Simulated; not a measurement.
# Ca2SnGe2: a trial structure relaxed, part 2 of 2

Where does Ca2SnGe2 go from the start given, LiCu2P2 type (I4/mmm, No. 139)?

DFT PBE, scalar-relativistic, plane waves, PAW. Earlier steps stand in the parts before.

### Step 4. Full relaxation

The input, input.yaml:

```yaml
crystal:
  lattice:
    - [-2.4588271922, 2.4588271922, 5.8030520744]
    - [2.4588271922, -2.4588271922, 5.8030520744]
    - [2.4588271922, 2.4588271922, -5.8030520744]
  atoms:
    - { symbol: Ca, position: [0.75, 0.25, 0.5] }
    - { symbol: Ca, position: [0.25, 0.75, 0.5] }
    - { symbol: Sn, position: [0.0, 0.0, 0.0] }
    - { symbol: Ge, position: [0.3977988169, 0.3977988169, 0.0] }
    - { symbol: Ge, position: [0.6022011831, 0.6022011831, 0.0] }
basis:
  ecutwfc: 420
kpoints:
  mp_grid: { grid: [12, 12, 12] }
hamiltonian:
  xc: pbe
scf:
  occupations: { method: gaussian, width: 0.1 }
output:
  forces: true
  stress: true
  eigenvalues: true
  write_density: true
  write_potential: true
  elf: true
  volumetric_format: npy
relax:
  adjacent_minimum: "off"
  f_tol: 0.01
  max_steps: 80
  cell: { stress_tol: 0.05 }
```

Launch:

```bash
> dft run input.yaml --threads 1 --pin off --max-ram 2560MiB --backend cpu --events-out ev --progress --plain --runs-dir out
```

Standard output:

```text
Warning: RAYON_NUM_THREADS=1 ignored (pool sized by the plan → 1); use --threads N
Engine: dft, aarch64-unknown-linux-gnu
Pseudopotentials: kind: paw
Pseudopotential: Ca, paw, valence charge 10, recommended cutoff 420 eV (normal), Ca.paw
Pseudopotential: Sn, paw, valence charge 14, recommended cutoff 420 eV (normal), Sn.paw
Pseudopotential: Ge, paw, valence charge 14, recommended cutoff 420 eV (normal), Ge.paw
Functional definition: PBE
  parameter kappa = 0.804
  parameter beta = 0.06672455060314922
  exchange = pbe_x(kappa = kappa, mu = beta*pi^2/3)
  correlation = pbe_c(beta = beta)
Crystal: 5 atoms, lattice volume = 140.337 Å³
Basis set: ecut = 420 eV, 2743 PW (Γ), exchange–correlation on 96×96×96 points (8 copies of the dense FFT grid, shifted against one another)
Bands: 38, of which v1, the nominal top of the filled ones, is band 31 counted from 1 (30 counted from 0)
Symmetry: 16 space group operations
Space group: I4/mmm (ITA 139), of the structure as read, at distance tolerance 5.2e-5 Å
k-points: 163 of 1728
Non-local potential: Ca, projectors of the file, l = 0: 3, l = 1: 2, l = 2: 2
Non-local potential: Sn, projectors of the file, l = 0: 2, l = 1: 2, l = 2: 2, l = 3: 2
Non-local potential: Ge, projectors of the file, l = 0: 2, l = 1: 2, l = 2: 3, l = 3: 1
PAW form: soft (Blöchl's): semilocal exchange-correlation on the pseudo side does not see the compensation charge
PAW one-centre angular grid: Ca, 110 points (default); XC on 64 Gauss nodes
PAW one-centre angular grid: Sn, 590 points (default); XC on 64 Gauss nodes
PAW one-centre angular grid: Ge, 590 points (default); XC on 64 Gauss nodes
Initial density: superposition of atomic densities (neutral atoms: chi_scale 0, normalization atom), corrected by the library's trained network
Initial wavefunctions: pseudopotential atomic-orbital guess
Functional: x = pbe(κ = 0.804, μ = 0.2195149727645171), c = pbe(β = 0.06672455060314922)
SCF iter   1: F=—  HF=-18248.649691 eV  |F-HF|=—  |Δ(HF+E_count)|=         —  Δρ=3.03e-3  dr2=3.88e-2  ethr=1.77e-3  ⟨swp⟩=9.7  Hψ=30144  notcnv=0
preconditioner: auto → Kerker (q_TF=auto, 2.381 Å⁻¹)  [metal: Δε(μ)=0.004 eV  Ē_g=5.796 eV  σ=0.100 eV  W_gap=0.02  n_scr=32 (ndim 8)  ℏωp=12.5 eV  f_vac=0.000  D(μ)=5.36/eV (n_scr^D=36)]
SCF iter   2: F=—  HF=-18248.646738 eV  |F-HF|=—  |Δ(HF+E_count)|=   2.95e-3  Δρ=1.61e-3  dr2=1.10e-2  ethr=6.26e-5  ⟨swp⟩=1.2  Hψ=7535  notcnv=0
SCF iter   3: F=—  HF=-18248.645699 eV  |F-HF|=—  |Δ(HF+E_count)|=   1.04e-3  Δρ=4.07e-4  dr2=3.13e-4  ethr=1.78e-5  ⟨swp⟩=2.0  Hψ=6706  notcnv=0
SCF iter   4: F=—  HF=-18248.645702 eV  |F-HF|=—  |Δ(HF+E_count)|=   3.01e-6  Δρ=2.51e-4  dr2=1.32e-4  ethr=5.06e-7  ⟨swp⟩=2.1  Hψ=10543  notcnv=0
SCF iter   5: F=—  HF=-18248.645658 eV  |F-HF|=—  |Δ(HF+E_count)|=   4.43e-5  Δρ=8.85e-5  dr2=2.43e-5  ethr=2.12e-7  ⟨swp⟩=2.0  Hψ=10668  notcnv=0
SCF iter   6: F=—  HF=-18248.645559 eV  |F-HF|=—  |Δ(HF+E_count)|=   9.92e-5  Δρ=3.01e-5  dr2=1.69e-6  ethr=3.93e-8  ⟨swp⟩=2.0  Hψ=7004  notcnv=0
SCF iter   7: F=—  HF=-18248.645559 eV  |F-HF|=—  |Δ(HF+E_count)|=   5.74e-7  Δρ=1.05e-5  dr2=2.34e-7  ethr=2.72e-9  ⟨swp⟩=2.0  Hψ=7991  notcnv=0
SCF iter   8: F=-18248.645559 eV  HF=-18248.645559 eV  |F-HF|=1.64e-8  |Δ(HF+E_count)|=   7.14e-8  Δρ=3.19e-6  dr2=3.85e-8  ethr=1.61e-10  ⟨swp⟩=13.1  Hψ=40913  notcnv=0
SCF 1 converged in 8 iterations: F = -18248.645559 eV  dr2 = 3.85e-8
relax step   1: F+E_penalty+E_count = -18248.64555945 eV  Δ(F+E_penalty+E_count) = +0.000e0 eV  max|allowed force component| = 7.523e-2 eV/Å  Δτ_max = 0.0000 Å  P = +0.137 GPa  Ω = 140.337 Å³  (8 SCF iters, dr2 threshold 1.00e-7 eV, accepted)
Crystal: 5 atoms, lattice volume = 141.033 Å³
Basis set: ecut = 420 eV, 2767 PW (Γ), exchange–correlation on 96×96×96 points (8 copies of the dense FFT grid, shifted against one another)
Initial density: handed on by an earlier stage of this run
Initial wavefunctions: those handed on with the density
iter 1 solved again at ethr=5.54e-6 eV; its pass at ethr=3.10e-3 eV (dr2=3.44e-3 eV) is discarded
SCF iter   1: F=—  HF=-18248.648490 eV  |F-HF|=—  |Δ(HF+E_count)|=         —  Δρ=7.83e-4  dr2=3.53e-3  ethr=5.54e-6  ⟨swp⟩=2.0  Hψ=30866  notcnv=0
preconditioner: auto → Kerker (q_TF=auto, 2.379 Å⁻¹)  [metal: Δε(μ)=0.002 eV  Ē_g=5.809 eV  σ=0.100 eV  W_gap=0.01  n_scr=32 (ndim 8)  ℏωp=12.5 eV  f_vac=0.000  D(μ)=5.94/eV (n_scr^D=36)]
SCF iter   2: F=—  HF=-18248.648038 eV  |F-HF|=—  |Δ(HF+E_count)|=   4.52e-4  Δρ=3.76e-4  dr2=8.13e-4  ethr=5.54e-6  ⟨swp⟩=1.3  Hψ=6249  notcnv=0
SCF iter   3: F=—  HF=-18248.647893 eV  |F-HF|=—  |Δ(HF+E_count)|=   1.45e-4  Δρ=8.82e-5  dr2=2.99e-5  ethr=1.31e-6  ⟨swp⟩=2.0  Hψ=6884  notcnv=0
SCF iter   4: F=—  HF=-18248.647788 eV  |F-HF|=—  |Δ(HF+E_count)|=   1.05e-4  Δρ=3.40e-5  dr2=2.26e-6  ethr=4.83e-8  ⟨swp⟩=2.0  Hψ=10951  notcnv=0
SCF iter   5: F=—  HF=-18248.647787 eV  |F-HF|=—  |Δ(HF+E_count)|=   4.30e-7  Δρ=1.73e-5  dr2=6.19e-7  ethr=5.70e-10  ⟨swp⟩=11.5  Hψ=55336  notcnv=0
SCF iter   6: F=-18248.647787 eV  HF=-18248.647787 eV  |F-HF|=2.94e-8  |Δ(HF+E_count)|=   8.38e-8  Δρ=7.42e-6  dr2=1.41e-7  ethr=5.70e-10  ⟨swp⟩=9.0  Hψ=39069  notcnv=0
SCF 2 converged in 6 iterations: F = -18248.647787 eV  dr2 = 1.41e-7
relax step   2: F+E_penalty+E_count = -18248.64778738 eV  Δ(F+E_penalty+E_count) = -2.228e-3 eV  max|allowed force component| = 2.461e-2 eV/Å  Δτ_max = 0.0004 Å  P = +0.045 GPa  Ω = 141.033 Å³  energy of the carried Pulay correction = -6.847e-5 eV  (6 SCF iters, dr2 threshold 3.54e-7 eV, accepted)
Crystal: 5 atoms, lattice volume = 141.442 Å³
Basis set: ecut = 420 eV, 2791 PW (Γ), exchange–correlation on 96×96×96 points (8 copies of the dense FFT grid, shifted against one another)
iter 1 solved again at ethr=2.22e-6 eV; its pass at ethr=3.10e-3 eV (dr2=1.37e-3 eV) is discarded
SCF iter   1: F=—  HF=-18248.648555 eV  |F-HF|=—  |Δ(HF+E_count)|=         —  Δρ=5.16e-4  dr2=1.40e-3  ethr=2.22e-6  ⟨swp⟩=2.1  Hψ=30886  notcnv=0
preconditioner: auto → Kerker (q_TF=auto, 2.378 Å⁻¹)  [metal: Δε(μ)=0.004 eV  Ē_g=5.797 eV  σ=0.100 eV  W_gap=0.02  n_scr=32 (ndim 8)  ℏωp=12.5 eV  f_vac=0.000  D(μ)=6.09/eV (n_scr^D=44)]
SCF iter   2: F=—  HF=-18248.648373 eV  |F-HF|=—  |Δ(HF+E_count)|=   1.81e-4  Δρ=2.48e-4  dr2=3.08e-4  ethr=2.22e-6  ⟨swp⟩=1.3  Hψ=6247  notcnv=0
SCF iter   3: F=—  HF=-18248.648321 eV  |F-HF|=—  |Δ(HF+E_count)|=   5.20e-5  Δρ=5.94e-5  dr2=1.09e-5  ethr=4.97e-7  ⟨swp⟩=2.0  Hψ=6813  notcnv=0
SCF iter   4: F=—  HF=-18248.648220 eV  |F-HF|=—  |Δ(HF+E_count)|=   1.01e-4  Δρ=2.42e-5  dr2=1.33e-6  ethr=1.77e-8  ⟨swp⟩=2.0  Hψ=8151  notcnv=0
SCF iter   5: F=—  HF=-18248.648220 eV  |F-HF|=—  |Δ(HF+E_count)|=   2.27e-8  Δρ=1.05e-5  dr2=2.51e-7  ethr=2.15e-9  ⟨swp⟩=2.0  Hψ=10944  notcnv=0
SCF iter   6: F=—  HF=-18248.648220 eV  |F-HF|=—  |Δ(HF+E_count)|=   7.14e-8  Δρ=4.36e-6  dr2=4.86e-8  ethr=4.05e-10  ⟨swp⟩=2.0  Hψ=10919  notcnv=0
SCF iter   7: F=-18248.648220 eV  HF=-18248.648220 eV  |F-HF|=1.10e-9  |Δ(HF+E_count)|=   1.13e-8  Δρ=1.28e-6  dr2=4.42e-9  ethr=6.95e-11  ⟨swp⟩=8.1  Hψ=34418  notcnv=0
SCF 3 converged in 7 iterations: F = -18248.648220 eV  dr2 = 4.42e-9
relax step   3: F+E_penalty+E_count = -18248.64822017 eV  Δ(F+E_penalty+E_count) = -4.328e-4 eV  max|allowed force component| = 2.928e-3 eV/Å  Δτ_max = 0.0014 Å  P = +0.005 GPa  Ω = 141.442 Å³  energy of the carried Pulay correction = -1.085e-4 eV  (7 SCF iters, dr2 threshold 4.31e-8 eV, accepted)
Initial wavefunctions: pseudopotential atomic-orbital guess (no wavefunctions were taken with the density)
iter 1 solved again at ethr=4.37e-7 eV; its pass at ethr=3.10e-3 eV (dr2=2.71e-4 eV) is discarded
SCF iter   1: F=—  HF=-18248.646941 eV  |F-HF|=—  |Δ(HF+E_count)|=         —  Δρ=2.83e-4  dr2=2.56e-6  ethr=4.37e-7  ⟨swp⟩=3.0  Hψ=43957  notcnv=0
preconditioner: auto → Kerker (q_TF=auto, 2.378 Å⁻¹)  [metal: Δε(μ)=0.006 eV  Ē_g=5.792 eV  σ=0.100 eV  W_gap=0.03  n_scr=32 (ndim 8)  ℏωp=12.5 eV  f_vac=0.000  D(μ)=6.06/eV (n_scr^D=44)]
SCF iter   2: F=—  HF=-18248.647957 eV  |F-HF|=—  |Δ(HF+E_count)|=   1.02e-3  Δρ=1.43e-4  dr2=6.15e-7  ethr=4.13e-9  ⟨swp⟩=2.0  Hψ=7557  notcnv=0
SCF iter   3: F=—  HF=-18248.648332 eV  |F-HF|=—  |Δ(HF+E_count)|=   3.75e-4  Δρ=9.89e-6  dr2=1.01e-8  ethr=9.93e-10  ⟨swp⟩=2.0  Hψ=7581  notcnv=0
SCF iter   4: F=—  HF=-18248.648334 eV  |F-HF|=—  |Δ(HF+E_count)|=   1.68e-6  Δρ=1.50e-6  dr2=2.80e-9  ethr=1.62e-11  ⟨swp⟩=2.0  Hψ=10997  notcnv=0
SCF iter   5: F=—  HF=-18248.648334 eV  |F-HF|=—  |Δ(HF+E_count)|=   3.97e-9  Δρ=6.22e-7  dr2=8.58e-10  ethr=4.52e-12  ⟨swp⟩=2.0  Hψ=10859  notcnv=0
SCF iter   6: F=—  HF=-18248.648334 eV  |F-HF|=—  |Δ(HF+E_count)|=   1.03e-9  Δρ=2.34e-7  dr2=1.98e-10  ethr=1.38e-12  ⟨swp⟩=3.0  Hψ=11409  notcnv=0
SCF iter   7: F=-18248.648334 eV  HF=-18248.648334 eV  |F-HF|=1.09e-11  |Δ(HF+E_count)|=  2.91e-11  Δρ=1.05e-7  dr2=4.84e-11  ethr=1.00e-12  ⟨swp⟩=6.6  Hψ=26054  notcnv=0
SCF 4 converged in 7 iterations: F = -18248.648334 eV  dr2 = 4.84e-11
relax step   4: F+E_penalty+E_count = -18248.64833398 eV  Δ(F+E_penalty+E_count) = -1.138e-4 eV  max|allowed force component| = 2.944e-3 eV/Å  Δτ_max = 0.0000 Å  P = +0.005 GPa  Ω = 141.442 Å³  stress off target by 7.28e-3 GPa  SCF on the basis re-selected at this cell (its energy is not comparable with the rows above)  (7 SCF iters)
basis re-selected at this cell: Δ(F+E_penalty+E_count) = -1.138e-4 eV, ΔP = +0.000 GPa vs the last step (what re-selecting the basis moved, of the pressure what is left beyond the Pulay correction that the steps carried, after the strain that the cell walked since its last selection, with what the two solves' SCF thresholds leave and, on support functions, any second-order correction that the steps lacked; it is no measure of the basis error at this ecutwfc). This SCF's stress stands 7.28e-3 GPa from its target on what of the cell is left free (relax.cell.stress_tol is 5.00e-2 GPa) and its largest allowed force component is 2.94e-3 eV/Å (relax.f_tol is 1.00e-2 eV/Å): within both
SCF converged after 7 iterations
Free energy (F): -18248.648334 eV
Harris-Foulkes:  -18248.648334 eV  (|F-HF|=1.09e-11)
Internal energy: -18248.618043 eV  (E = F + TS)
E sigma→0 (E₀):  -18248.633188 eV
Entropy (-TS):   -0.030291 eV (-6.058 meV/atom)
Fermi energy:    7.720032 eV
--- Per-component energies (eV) ---
  E_band       = -717.242592
  E_kinetic    = 962.709983
  E_local      = -7611.742852  (includes V_loc(G=0)·N_el)
  E_nonlocal   = 928.914027
  E_hartree    = 3335.718643
  E_xc         = -807.203913
  E_vxc        = -566.010747  (∫ρ·V_xc dr)
  E_paw        = -9888.206497  (= ΣΔE_a)
  E_vpaw       = -1102.551021  (= ΣTr[D̂ρ^β])
  E_aug_tail   = 0.000574  (compensation charges beyond the density's cutoff)
  E_ewald      = -5168.808009
  E_smearing   = -0.030291  (= −TS)
  E_closure    = 0.000000  (closes the sum)
  Σ components = -18248.648334   (vs F -18248.648334, Δ=0.00e0)
--- Forces (eV/Å), atoms counted from 1 ---
  atom   1  Ca    -0.00000000    -0.00000000     0.00000000
  atom   2  Ca    -0.00000000     0.00000000     0.00000000
  atom   3  Sn    -0.00000000    -0.00000000     0.00000000
  atom   4  Ge    -0.00000000     0.00000000     0.00294356
  atom   5  Ge    -0.00000000     0.00000000    -0.00294356
  max |Σ_I F_I| component: 1.73e-17 eV/Å
--- Stress (GPa, compression-positive) ---
        0.007277       0.000000       0.000000
        0.000000       0.007277      -0.000000
       -0.000000      -0.000000       0.001568
  P = ⅓ Tr σ = 0.0054 GPa (0.054 kbar)
--- Band table (eV; the first three rows and the last of 163) ---
  k-point 0: bands = ["-33.5348", "-33.4948", "-16.6099", "-16.5088", "-16.5088", "-16.4854", "-16.4722", "-16.4647", "-16.4563", "-16.3908", "-16.3908", "-16.3031", "-14.6796", "-14.6796", "-14.5490", "-14.4840", "-14.4793", "-14.4793", "-13.9778", "-13.9701", "-13.8867", "-13.8867", "-13.8576", "-2.2681", "1.1085", "1.6350", "4.3399", "5.4648", "5.4648", "6.1277", "7.9459", "7.9459", "8.9634", "10.2241", "10.2241", "10.6404", "10.7893", "10.8212"]
  k-point 1: bands = ["-33.5334", "-33.4961", "-16.6099", "-16.5088", "-16.5087", "-16.4852", "-16.4722", "-16.4649", "-16.4564", "-16.3906", "-16.3903", "-16.3030", "-14.6828", "-14.6651", "-14.5467", "-14.4963", "-14.4863", "-14.4776", "-13.9777", "-13.9702", "-13.8868", "-13.8866", "-13.8575", "-2.2170", "1.1156", "1.5049", "4.4047", "5.4004", "5.7523", "6.0942", "7.7649", "8.0312", "8.7521", "9.7329", "10.1015", "10.7059", "10.8909", "10.9353"]
  k-point 2: bands = ["-33.5297", "-33.4997", "-16.6099", "-16.5088", "-16.5083", "-16.4847", "-16.4723", "-16.4654", "-16.4565", "-16.3899", "-16.3890", "-16.3028", "-14.6914", "-14.6250", "-14.5424", "-14.5404", "-14.4920", "-14.4735", "-13.9774", "-13.9705", "-13.8871", "-13.8864", "-13.8571", "-2.0751", "1.1333", "1.2299", "4.6076", "5.2326", "6.0403", "6.3865", "7.3367", "7.8840", "8.2241", "9.5603", "9.9850", "10.5927", "10.8536", "10.9845"]
  k-point 162: bands = ["-33.5347", "-33.4948", "-16.6104", "-16.5120", "-16.5120", "-16.4802", "-16.4720", "-16.4698", "-16.4566", "-16.3871", "-16.3871", "-16.3021", "-14.6796", "-14.6796", "-14.5521", "-14.4818", "-14.4794", "-14.4794", "-13.9796", "-13.9701", "-13.8875", "-13.8875", "-13.8573", "-1.9684", "0.3048", "1.3960", "5.6674", "5.6674", "5.6967", "7.2557", "7.5522", "7.5522", "8.5348", "9.0143", "9.3715", "9.7021", "9.7021", "10.5121"]
--- Relaxed structure (3 steps of the walk, 3 accepted, 1 SCFs on fresh bases) ---
  F+E_penalty+E_count = -18248.64833398 eV   max|allowed force component| = 2.944e-3 eV/Å   (the final SCF, on the basis selected at the relaxed cell)
  cell:  # Å, volume = 141.4419 Å³
    - [-2.4763033382778894, 2.4763033382778894, 5.766473003708874]
    - [2.4763033382778894, -2.4763033382778894, 5.766473003708874]
    - [2.4763033382778894, 2.4763033382778894, -5.766473003708874]
  atoms:
    - { symbol: Ca, position: [0.7500000000000001, 0.24999999999999994, 0.5000000000000001] }
    - { symbol: Ca, position: [0.24999999999999994, 0.7500000000000001, 0.5000000000000001] }
    - { symbol: Sn, position: [-6.539158282655287e-21, -6.539158282655278e-21, -8.873000599827048e-36] }
    - { symbol: Ge, position: [0.39763943269313484, 0.39763943269313484, 6.924240893187155e-35] }
    - { symbol: Ge, position: [0.602360567306865, 0.602360567306865, 7.969622778080395e-35] }
```

It took 4 min on 1 thread of Arm Neoverse V1, shared host; peak memory 0.87 GiB.

The steps of the relaxation:

| step | energy from step 1 (eV/cell) | largest force component (eV/Å) | pressure (GPa) | volume (Å³) |
| --- | --- | --- | --- | --- |
| 1 | 0.0000 | 0.0752 | 0.14 | 140.34 |
| 2 | -0.0022 | 0.0246 | 0.05 | 141.03 |
| 3 | -0.0027 | 0.0029 | 0.01 | 141.44 |
| 4 | -0.0028 | 0.0029 | 0.01 | 141.44 |

Step 1 is the start. Step 4 repeats the geometry before it on a plane-wave basis chosen anew for that cell, so its energy need not be comparable with the rows above.

Lengths and angles in the start's conventional setting:

|  | before | after | change |
| --- | --- | --- | --- |
| a (Å) | 4.918 | 4.953 | +0.7 % |
| b (Å) | 4.918 | 4.953 | +0.7 % |
| c (Å) | 11.606 | 11.533 | -0.6 % |
| volume (Å³/atom) | 28.07 | 28.29 | +0.8 % |
| shortest distance (Å) | 2.372 | 2.361 | -0.5 % |
| space group (0.01 Å) | I4/mmm | I4/mmm | same |

Forces and stress were held to the start's 16 operations: a distortion of lower symmetry was not tested.

The maps below are laid out on this run's own conventional cell (a, b, c = 4.953, 4.953, 11.533 Å).

Density in a lattice plane of the grid's cell (edges 4.95 and 11.53 Å, at 0.000 of the third edge), which holds Ca and Sn and Ge.

Ten even steps from ' ' (0.03 e/Å³) to '@' (47.54 e/Å³):
```
                    
                    
                    
                    
          ..        
                    
                    
@@..              ..
                    
                    
                    
@@..              ..
                    
                    
          ..        
                    
                    
                    
                    
--..              ..
```
Columns run along the first of these edges and rows up along the second, over one cell in 10 and 20 even steps from the bottom left corner. Atoms in the plane (fractional): Ca at (0.50, 0.75), Ca at (0.50, 0.25), Sn at (0.00, 0.00), Ge at (0.00, 0.40), Ge at (0.00, 0.60).

ELF in the same plane.

Ten even steps from ' ' (0.00) to '@' (0.85):
```
..--==--..  ..--==--
++++++--..  ..--++++
**++--    ..    --++
::..  ..@@@@@@..  ..
====..==@@%%@@==..==
####++..%%@@%%..++##
::==##--  ..  --##==
....++**..  ..**++..
::==++--..  ..--++==
%%##++::      ::++##
::==++--..  ..--++==
....++**..  ..**++..
::==##--  ..  --##==
####++..%%@@%%..++##
====..==@@%%@@==..==
::..  ..@@@@@@..  ..
**++--    ..    --++
++++++--..  ..--++++
..--==--..  ..--==--
    ----..  ..----  
```
Columns run along the first of these edges and rows up along the second, over one cell in 10 and 20 even steps from the bottom left corner. Atoms in the plane (fractional): Ca at (0.50, 0.75), Ca at (0.50, 0.25), Sn at (0.00, 0.00), Ge at (0.00, 0.40), Ge at (0.00, 0.60).

Both are smooth fields of the valence electrons: close to the nuclei they are not physical.

The highest ELF values outside the cores: 0.73 beside Ge, off the lines to its neighbours, 1.4 Å from Ge; 0.69 on the Ge–Ge line, 1.2 Å from Ge; 0.59 beside Sn, off the lines to its neighbours, 1.6 Å from Sn.

### Step 5. The same system, input altered

The input, input.yaml:

```yaml
crystal:
  lattice:
    - [-2.4763033383, 2.4763033383, 5.7664730037]
    - [2.4763033383, -2.4763033383, 5.7664730037]
    - [2.4763033383, 2.4763033383, -5.7664730037]
  atoms:
    - { symbol: Ca, position: [0.75, 0.25, 0.5] }
    - { symbol: Ca, position: [0.25, 0.75, 0.5] }
    - { symbol: Sn, position: [0.0, 0.0, 0.0] }
    - { symbol: Ge, position: [0.3976394327, 0.3976394327, 0.0] }
    - { symbol: Ge, position: [0.6023605673, 0.6023605673, 0.0] }
basis:
  ecutwfc: 420
kpoints:
  mp_grid: { grid: [12, 12, 12] }
hamiltonian:
  xc: pbe
scf:
  occupationss: { method: gaussian, width: 0.1 }
  max_iter: 75
output:
  forces: true
  eigenvalues: true
  stress: true
```

Launch:

```bash
> dft run input.yaml --threads 1 --pin off --max-ram 2560MiB --backend cpu --events-out ev --progress --plain --runs-dir out
```

Standard output:

```text
Error: YAML parse error: error: line 19 column 3: unknown field `occupationss`, expected one of max_iter, algorithm, n_extra_bands, self_checks, convergence, lower_state_search, omitted_lower_state_checks, lower_solution_reach, mixing, occupations, eigensolver, initial_density, exx
  --> <input>:19:3
   |
17 |   xc: pbe
18 | scf:
19 |   occupationss: { method: gaussian, width: 0.1 }
   |   ^ unknown field `occupationss`, expected one of max_iter, algorithm, n_extra_bands, self_checks, convergence, lower_state_search, omitted_lower_state_checks, lower_solution_reach, mixing, occupations, eigensolver, initial_density, exx
20 |   max_iter: 75
21 | output:
   |
```

Wall time 0.02 s (1 thread of Arm Neoverse V1, shared host); peak memory 0.021 GiB.

### Step 6. What went wrong

The run ended at the input check. Its message: «line 19 column 3: unknown field `occupationss`, expected one of max_iter, algorithm, n_extra_bands, self_checks, convergence, ...»

In the input, scf.max_iter is 75. One keyword is written wrongly, so the input can't be read.

What to do: write the keyword in its listed form.

### Step 7. Results

What follows sums up all 2 parts. Changes of volume or cell count from the first structure of part 1.

Formation energies count from the elements, computed with the same settings in runs not shown here.

```
                          quantity                                                                       value
               cell (conventional)  a = 4.953 Å, b = 4.953 Å, c = 11.533 Å, α = 90.00°, β = 90.00°, γ = 90.00°
                       space group                                                            I4/mmm (No. 139)
                            volume                                                               28.29 Å³/atom
                   gap on the mesh                                                                none (metal)
formation energy from the elements                                                              -0.147 eV/atom
```

In words: The space group stayed I4/mmm, and from the first guess the volume went from 24.49 to 28.29 Å³/atom. With -0.15 eV/atom it lies under the elements, which doesn't yet make it stable against other compounds of them.
